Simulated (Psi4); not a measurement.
# BH3Se (SMILES B[SeH]): B3LYP/def2-TZVP

Aim: the vertical ionisation energy of BH3Se at B3LYP/def2-TZVP, from 2 runs. 

Program for the calculation: Psi4 1.11.

**1. The structure to begin with**

The species is BH3Se (5 atoms), meant as a singlet with charge 0. As SMILES, `B[SeH]`. The coordinates come from a PBE0-D4/def2-TZVP relaxation.

Bond lengths: B1–Se2 1.899 Å, B1–H3 1.189 Å, B1–H4 1.191 Å, Se2–H5 1.470 Å. Angles: B1–Se2–H5 97.7°, Se2–B1–H3 121.0°, Se2–B1–H4 115.7°, H3–B1–H4 123.2°.

**2. Energy and forces at B3LYP/def2-TZVP**

The input, input.in:

```
memory 1.6 GB

molecule molecule1 {
  B     -0.114800    -0.638000     0.043400
  Se     1.035300     0.860500    -0.146800
  H     -1.293000    -0.499900     0.125400
  H      0.421600    -1.700900     0.073400
  H      0.000800     1.904800    -0.136900
  units angstrom
  symmetry c1
  no_reorient
  no_com
}

set {
  puream               true
  e_convergence        1e-09
  d_convergence        1e-08
  scf_type             pk
  dft_radial_points    99
  dft_spherical_points 590
}

e, wfn = gradient("b3lyp/def2-TZVP", return_wfn=True)
oeprop(wfn, "DIPOLE", "MULLIKEN_CHARGES", "QUADRUPOLE")
print_variables()
```

Launch:

```sh
$ psi4 -n 1 input.in input.out
```

input.out:

```text
[...]
  Running in c1 symmetry.
[...]
  Nuclear repulsion =   79.144119382984840
[...]
  Multiplicity = 1
[...]
  Nalpha       = 21
  Nbeta        = 21
[...]
    Number of basis functions: 97
[...]
   @RKS iter   1: -2427.49766609916469   -1.98031e+00   2.19196e-02 DIIS/ADIIS
[...]
   @RKS iter  11: -2428.26154553384004    0.00000e+00   3.78031e-09 DIIS
[...]
  @RKS Final Energy: -2428.26154553384004
   => Energetics <=
    Nuclear Repulsion Energy =             79.1441193829848402
    One-Electron Energy =               -3535.4840379604020200
    Two-Electron Energy =                1102.3601092182395860
    DFT Exchange-Correlation Energy =     -74.2817361746620293
    Empirical Dispersion Energy =           0.0000000000000000
    VV10 Nonlocal Energy =                  0.0000000000000000
    Total Energy =                      -2428.2615455338400352
[...]
  -Total Gradient:
     Atom            X                  Y                   Z
    ------   -----------------  -----------------  -----------------
       1        0.003294190868     0.004681981761    -0.000564398841
       2       -0.003087967054    -0.002131718266     0.000380808065
       3       -0.002160751555     0.000581723188     0.000125165870
       4        0.001190608179    -0.001785307369     0.000026130097
       5        0.000762739729    -0.001346971273     0.000032406196
[...]
 Multipole Moments:
 ------------------------------------------------------------------------------------
     Multipole            Electronic (a.u.)      Nuclear  (a.u.)        Total (a.u.)
 ------------------------------------------------------------------------------------
 L = 1.  Multiply by 2.5417464519 to convert [e a0] to [Debye]
 Dipole X            :        -63.9069709           63.7888392           -0.1181317
 Dipole Y            :        -48.4666178           48.7001320            0.2335142
 Dipole Z            :          8.8983990           -8.9049564           -0.0065574
 Magnitude           :                                                    0.2617766
 L = 2.  Multiply by 1.3450342976 to convert [e a0^2] to [Debye ang]
 Quadrupole XX       :       -157.1670273          136.9798277          -20.1871996
 Quadrupole XY       :       -109.8978996          109.2273714           -0.6705282
[...]
  Mulliken Charges: (a.u.)
   Center  Symbol    Alpha    Beta     Spin     Total
       1     B     2.52851  2.52851  0.00000 -0.05701
       2    SE    17.03175 17.03175  0.00000 -0.06350
       3     H     0.49346  0.49346  0.00000  0.01308
       4     H     0.49551  0.49551  0.00000  0.00898
       5     H     0.45078  0.45078  0.00000  0.09845
   Total alpha = 21.00000, Total beta = 21.00000, Total charge =  0.00000
  Variable Map:
  ----------------------------------------------------------------------------
  "CURRENT ENERGY"              =>   -2428.261545533840
[...]
```

Run time: 32 s. Hardware: 1 thread of AMD EPYC 7R43 (Zen 3), shared host; peak memory 0.75 GiB.

**3. The doublet cation**

The input, input.inp:

```
memory 1600 mb

molecule molecule1 {
  1 2
  B
  Se 1 1.898528
  H 1 1.189097 2 121.02919
  H 1 1.190958 3 123.24224 2 -179.99353
  H 2 1.469983 1 97.68535 3 0.00604
  units angstrom
  symmetry c1
}

set {
  basis                def2-TZVP
  reference            uks
  puream               true
  e_convergence        1e-09
  d_convergence        1e-08
  scf_type             pk
  dft_radial_points    99
  dft_spherical_points 590
  maxiter              200
}

energy_value, wavefunction = gradient("b3lyp", return_wfn=True)
```

Launch:

```sh
$ psi4 -i input.inp -o input.out -n 1
```

input.out:

```text
[...]
  Running in c1 symmetry.
[...]
  Nuclear repulsion =   79.144118674735196
[...]
  Multiplicity = 2
[...]
  Nalpha       = 21
  Nbeta        = 20
[...]
    Number of basis functions: 97
[...]
   @UKS iter   1: -2427.29896681366654   -1.78161e+00   2.05997e-02 DIIS/ADIIS
[...]
   @UKS iter  12: -2427.88074359009988   -5.00222e-12   3.22429e-09 DIIS
[...]
   @S^2 Observed:                7.526732637E-01
[...]
    Orbital Energies [Eh]
    ---------------------
    Alpha Occupied:
       1A   -454.231220     2A    -58.415060     3A    -52.470180
       4A    -52.466242     5A    -52.464606     6A     -8.154226
       7A     -7.026081     8A     -6.102816     9A     -6.093256
      10A     -6.087999    11A     -2.453867    12A     -2.452240
      13A     -2.448156    14A     -2.442378    15A     -2.441112
      16A     -1.041865    17A     -0.755985    18A     -0.680166
      19A     -0.603063    20A     -0.602894    21A     -0.577287
    Alpha Virtual:
      22A     -0.305141    23A     -0.248761    24A     -0.176633
      25A     -0.137126    26A     -0.078218    27A     -0.076461
[...]
  @UKS Final Energy: -2427.88074359009988
   => Energetics <=
    Nuclear Repulsion Energy =             79.1441186747351964
    One-Electron Energy =               -3522.6815828943122142
    Two-Electron Energy =                1089.7220540990253994
    DFT Exchange-Correlation Energy =     -74.0653334695482215
    Empirical Dispersion Energy =           0.0000000000000000
    VV10 Nonlocal Energy =                  0.0000000000000000
    Total Energy =                      -2427.8807435900998826
[...]
 Multipole Moments:
 ------------------------------------------------------------------------------------
     Multipole            Electronic (a.u.)      Nuclear  (a.u.)        Total (a.u.)
 ------------------------------------------------------------------------------------
 L = 1.  Multiply by 2.5417464519 to convert [e a0] to [Debye]
 Dipole X            :         -0.0000342           -0.0000427           -0.0000768
 Dipole Y            :         -1.0577525            1.4565829            0.3988304
 Dipole Z            :          4.7650163           -5.1925636           -0.4275473
 Magnitude           :                                                    0.5846900
[...]
  -Total Gradient:
     Atom            X                  Y                   Z
    ------   -----------------  -----------------  -----------------
       1       -0.000005369295     0.001801375805     0.064966315842
       2       -0.000001581849     0.005684884707    -0.051429987263
       3        0.000000857820     0.003408994993    -0.005548918069
       4        0.000003601261    -0.003877175300    -0.005255835127
       5        0.000002491848    -0.007017404959    -0.002732365349
[...]
```

It took 39 s on 1 thread of AMD EPYC 7R43 (Zen 3), shared host; peak memory 0.76 GiB.

**4. Results**

At B3LYP/def2-TZVP:

| quantity | value |
| --- | --- |
| singlet BH3Se: total energy | -2428.26155 Eh |
| singlet BH3Se: dipole moment | 0.67 D |
| singlet BH3Se: HOMO energy | -7.69 eV |
| singlet BH3Se: LUMO energy | -1.66 eV |
| singlet BH3Se: HOMO–LUMO gap | 6.03 eV |
| singlet BH3Se: largest force on an atom | 0.296 eV/Å |
| doublet cation: total energy | -2427.88074 Eh |
| doublet cation: HOMO energy (highest over α and β) | -15.62 eV |
| doublet cation: LUMO energy (lowest over α and β) | -13.07 eV |
| doublet cation: ⟨S²⟩ | 0.753 |
| doublet cation: largest force on an atom | 3.342 eV/Å |
| vertical ionisation energy (to the doublet cation) | 10.362 eV |

Removing an electron at fixed nuclei costs 10.36 eV (1000 kJ/mol). The largest force (singlet BH3Se) is 0.30 eV/Å: the shape isn't a stationary point for this species at this level. −ε(HOMO) before ionisation, 7.69 eV, is 2.68 eV below this ionisation energy. Mulliken charges (singlet BH3Se) run from -0.06 on Se2 to +0.10 on H5; they depend strongly on the basis.
